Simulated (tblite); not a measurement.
# C3H4BN (SMILES C#CBN=C): GFN1-xTB

What is the electronic atomisation energy of C3H4BN at GFN1-xTB? 

Program for the calculation: tblite 0.8.0.

16 further runs of the same task are left out: 16 set aside as unsound or not needed.

### Step 1. The molecule

The species is C3H4BN (9 atoms), meant as a singlet with charge 0. SMILES: `C#CBN=C`. Geometry: optimised at GFN1-xTB. This is one conformer, not always the lowest.

Bond lengths: C1–C2 1.205 Å, C2–B3 1.516 Å, B3–N4 1.363 Å, N4–C5 1.246 Å, C1–H6 1.059 Å, B3–H7 1.185 Å, C5–H8 1.092 Å, C5–H9 1.092 Å. Angles: C1–C2–B3 178.3°, C2–B3–N4 119.9°, B3–N4–C5 179.1°, C2–C1–H6 179.7°, C2–B3–H7 121.7°, N4–B3–H7 118.4°, N4–C5–H8 122.2°, N4–C5–H9 122.2°, H8–C5–H9 115.5°.

### Step 2. The harmonic vibrations at GFN1-xTB

Contents of start.xyz:

```xyz
9

C      0.678882     2.462015    -0.668233
C      0.718896     1.268617    -0.509035
B      0.810134    -0.233911    -0.325119
N     -0.229672    -0.913765     0.236227
C     -1.169539    -1.550750     0.750254
H      0.639354     3.511416    -0.806583
H      1.769163    -0.845513    -0.658501
H     -1.980286    -1.975173     0.154542
H     -1.236923    -1.722947     1.826449
```

Contents of script.py:

```python
import json
import numpy as np
from tblite.interface import Calculator
from tblite.interface import symbols_to_numbers
from ase.data import atomic_masses

symbols = list(map(str, np.loadtxt("start.xyz", skiprows=2, usecols=0, dtype=str, ndmin=1)))
numbers = np.array(symbols_to_numbers(symbols))
positions = np.loadtxt("start.xyz", skiprows=2, usecols=(1, 2, 3), ndmin=2) / 0.5291772

calculator = Calculator("GFN1-xTB", numbers, positions, charge=0, uhf=0)
calculator.set("verbosity", 0)
calculator.set("accuracy", 0.01)
result = calculator.singlepoint()
h = 0.005  # bohr
n = positions.size
H, D = np.zeros((n, n)), np.zeros((n, 3))
for a in range(n):
    g, d = [], []
    for sign in (1, -1):
        x = positions.ravel().copy()
        x[a] += sign * h
        calculator.update(x.reshape(-1, 3))
        y = calculator.singlepoint()
        g.append(y.get('gradient').ravel())
        d.append(y.get('dipole'))
    H[a], D[a] = (g[0] - g[1]) / (2 * h), (d[0] - d[1]) / (2 * h)
mass = np.repeat(atomic_masses[numbers], 3)
H = (H + H.T) / 2 / np.sqrt(np.outer(mass, mass))
# project out translations and rotations
com = positions - atomic_masses[numbers] @ positions / atomic_masses[numbers].sum()
T = [np.tile(v, len(numbers)) for v in np.eye(3)] + [np.cross(com, v).ravel() for v in np.eye(3)]
U, sv, _ = np.linalg.svd((np.array(T) * np.sqrt(mass)).T)
Q = U[:, (sv > 1e-3 * sv.max()).sum():]
w, V = np.linalg.eigh(Q.T @ H @ Q)
freq = np.sign(w) * np.sqrt(np.abs(w)) * 5140.487
inten = (((Q @ V).T / np.sqrt(mass)) @ D) ** 2
inten = inten.sum(axis=1) * 974.88
print(f"E = {result.get('energy'):.8f} Eh, max gradient {np.abs(result.get('gradient')).max():.2e} Eh/bohr")
print("mode   frequency/cm^-1   IR/(km/mol)")
for i, (v, s) in enumerate(zip(freq, inten), 1):
    print(f"{i:4d} {v:14.2f} {s:14.3f}")
zpe = freq[freq > 0].sum() / 2 / 219474.63
print(f"imaginary modes: {(freq < -10).sum()}, zero-point energy {zpe:.6f} Eh = {zpe * 27.211386:.4f} eV")
out = {k: np.asarray(result.get(k)).tolist() for k in ("energy", "gradient", "charges", "dipole", "orbital-energies", "orbital-occupations")}
out.update(symbols=symbols, positions=(positions * 0.529177210903).tolist(), frequencies=freq.tolist(), intensities=inten.tolist(), zpe=zpe)
json.dump(out, open("results.json", "w"))
```

Launch:

```sh
$ python script.py
```

Log:

```text
E = -12.99628491 Eh, max gradient 1.56e-05 Eh/bohr
mode   frequency/cm^-1   IR/(km/mol)
   1         107.39          3.230
   2         127.67         13.513
   3         237.90          0.151
   4         270.19          1.088
   5         499.07          7.533
   6         526.46         10.016
   7         670.98         19.543
   8         690.48         10.544
   9         759.78         37.205
  10         870.66          9.057
  11         921.49         15.057
  12         978.56         14.228
  13        1127.85          4.560
  14        1202.48        115.893
  15        1453.03          5.914
  16        1883.73         18.702
  17        2228.09          8.517
  18        2545.82         90.988
  19        2999.14         36.070
  20        3006.05         26.124
  21        3355.30          0.960
imaginary modes: 0, zero-point energy 0.060285 Eh = 1.6404 eV
```

Wall time 0.9 s (1 thread of Intel Xeon at 2.50GHz (Skylake/Cascade Lake), shared host).

### Step 3. The B atom: a single-point energy at GFN1-xTB

Contents of job.py:

```python
"""GFN1-xTB single point with ASE"""
import json
import numpy as np
from ase import Atoms
from ase.units import Bohr
from tblite.ase import TBLite
from ase.units import Debye

mol = Atoms(["B"], positions=Bohr * np.array([
    [0.000000, 0.000000, 0.000000],
]))
start = mol.get_positions()

mol.calc = TBLite(
    method="GFN1-xTB",
    multiplicity=2,
    accuracy=0.1,
    spin_polarization=1.0,
)
print(f"E: {mol.get_potential_energy():.6f} eV")
print(f"Dipole: {np.linalg.norm(mol.get_dipole_moment()) / Debye:.4f} D")
print("Charges:", np.round(mol.get_charges(), 4))
json.dump(dict(energy=mol.get_potential_energy(), forces=mol.get_forces().tolist(), dipole=mol.get_dipole_moment().tolist(), charges=mol.get_charges().tolist(),
               symbols=mol.get_chemical_symbols(), start=start.tolist(), final=mol.positions.tolist()), open("results.json", "w"))
```

Run the same way, it converges to -1.20966 Eh (log not shown).

### Step 4. The C atom: the energy at GFN1-xTB

Contents of input.xyz:

```xyz
1

C      0.000000     0.000000     0.000000
```

Contents of calc.py:

```python
"""GFN1-xTB single point"""
import json
import numpy as np
from tblite.interface import Calculator
from tblite.interface import symbols_to_numbers

symbols = list(map(str, np.loadtxt("input.xyz", skiprows=2, usecols=0, dtype=str, ndmin=1)))
numbers = np.array(symbols_to_numbers(symbols))
positions = np.loadtxt("input.xyz", skiprows=2, usecols=(1, 2, 3), ndmin=2) / 0.529177210903

calculator = Calculator("GFN1-xTB", numbers, positions, charge=0, uhf=2)
calculator.set("verbosity", 0)
calculator.set("accuracy", 0.1)
calculator.add("spin-polarization", 1.0)
sp = calculator.singlepoint()

print(f"E(total): {sp.get('energy'):.8f} Eh")
eps = np.atleast_2d(sp.get("orbital-energies")) * 27.211386
occ = np.atleast_2d(sp.get("orbital-occupations"))
filled = occ.sum(axis=0) if eps.shape[0] == 1 else occ[0]
homo = np.nonzero(filled > 0.5)[0].max()
print(f"HOMO {eps[0, homo]:.4f} eV")
if homo + 1 < eps.shape[1]:
    print(f"LUMO {eps[0, homo + 1]:.4f} eV, gap {eps[0, homo + 1] - eps[0, homo]:.4f} eV")
mu = sp.get("dipole") * 2.541746
print(f"dipole: {np.linalg.norm(mu):.4f} D, components " + " ".join(f"{c:.4f}" for c in mu))
q = sp.get("charges")
print("Charges:", " ".join(f"{s}{i + 1}={c:+.4f}" for i, (s, c) in enumerate(zip(symbols, q))))
out = {k: np.asarray(sp.get(k)).tolist() for k in ("energy", "gradient", "charges", "dipole", "orbital-energies", "orbital-occupations")}
out.update(symbols=symbols, positions=(positions * 0.529177210903).tolist())
json.dump(out, open("results.json", "w"))
```

Run the same way, it converges to -1.78467 Eh (log not shown).

### Step 5. The H atom: a single-point energy at GFN1-xTB

Contents of job.py:

```python
import json
import numpy as np
from tblite.interface import Calculator

symbols = ["H"]
numbers = np.array([1])
positions = np.array([  # bohr
    [0.000000, 0.000000, 0.000000],
])

calc = Calculator("GFN1-xTB", numbers, positions, charge=0, uhf=1)
calc.set("verbosity", 0)
calc.set("accuracy", 0.1)
calc.add("spin-polarization", 1.0)
res = calc.singlepoint()

print(f"Total energy: {res.get('energy') * 627.5095:.8f} kcal/mol")
eps = np.atleast_2d(res.get("orbital-energies")) * 27.211386
occ = np.atleast_2d(res.get("orbital-occupations"))
filled = occ.sum(axis=0) if eps.shape[0] == 1 else occ[0]
homo = np.nonzero(filled > 0.5)[0].max()
print("  MO   occupation   energy/eV")
for i in range(max(0, homo - 4), min(eps.shape[1], homo + 5)):
    print(f"{i + 1:4d} {filled[i]:10.4f} {eps[0, i]:12.4f}")
mu = res.get("dipole") * 2.541746
print(f"Dipole moment: {np.linalg.norm(mu):.4f} D, components " + " ".join(f"{c:.4f}" for c in mu))
q = res.get("charges")
print("Charges:", " ".join(f"{s}{i + 1}={c:+.4f}" for i, (s, c) in enumerate(zip(symbols, q))))
out = {k: np.asarray(res.get(k)).tolist() for k in ("energy", "gradient", "charges", "dipole", "orbital-energies", "orbital-occupations")}
out.update(symbols=symbols, positions=(positions * 0.529177210903).tolist())
json.dump(out, open("results.json", "w"))
```

Run the same way, it converges to -0.43724 Eh (log not shown).

### Step 6. The N atom: a single-point energy at GFN1-xTB

Contents of script.py:

```python
"""GFN1-xTB single point with ASE"""
import json
import numpy as np
from ase import Atoms
from ase.units import Bohr
from tblite.ase import TBLite
from ase.units import kJ, mol as mol_
from ase.units import Debye

molecule = Atoms(["N"], positions=Bohr * np.array([
    [0.000000, 0.000000, 0.000000],
]))
start = molecule.get_positions()

molecule.calc = TBLite(
    method="GFN1-xTB",
    multiplicity=4,
    accuracy=0.1,
    spin_polarization=1.0,
)
print(f"Potential energy: {molecule.get_potential_energy() / (kJ / mol_):.6f} kJ/mol")
print(f"Dipole: {np.linalg.norm(molecule.get_dipole_moment()) / Debye:.4f} D")
for a, q in zip(molecule, molecule.get_charges()):
    print(f"{a.symbol}{a.index + 1} {q:+.4f}")
json.dump(dict(energy=molecule.get_potential_energy(), forces=molecule.get_forces().tolist(), dipole=molecule.get_dipole_moment().tolist(), charges=molecule.get_charges().tolist(),
               symbols=molecule.get_chemical_symbols(), start=start.tolist(), final=molecule.positions.tolist()), open("results.json", "w"))
```

Run the same way, it converges to -3.00978 Eh (log not shown).

### Step 7. What came out

At GFN1-xTB:

```
                                     quantity         value
                       molecule: total energy  -12.99628 Eh
                      molecule: dipole moment        1.95 D
                        molecule: HOMO energy     -11.44 eV
                        molecule: LUMO energy      -7.62 eV
                      molecule: HOMO–LUMO gap       3.82 eV
           molecule: largest force on an atom    0.001 eV/Å
         molecule: lowest harmonic wavenumber      107 cm⁻¹
        molecule: highest harmonic wavenumber     3355 cm⁻¹
                  molecule: zero-point energy  158.3 kJ/mol
                         B atom: total energy   -1.20966 Eh
                        B atom: dipole moment        0.00 D
             B atom: largest force on an atom    0.000 eV/Å
                         C atom: total energy   -1.78467 Eh
                        C atom: dipole moment        0.00 D
C atom: HOMO energy (as the program lists it)     -11.29 eV
             C atom: largest force on an atom    0.000 eV/Å
                         H atom: total energy   -0.43724 Eh
                        H atom: dipole moment        0.00 D
H atom: HOMO energy (as the program lists it)     -12.87 eV
             H atom: largest force on an atom    0.000 eV/Å
                         N atom: total energy   -3.00978 Eh
                        N atom: dipole moment        0.00 D
             N atom: largest force on an atom    0.000 eV/Å
                electronic atomisation energy     45.548 eV
```

In words: Taking the molecule apart into free atoms costs 45.55 eV (4395 kJ/mol), before zero-point energy and without spin-orbit coupling. Tight-binding and semi-empirical models aren't fitted to free atoms, so this value can be far from the true one. All 21 modes (molecule) are real, so the shape is a minimum at this level.
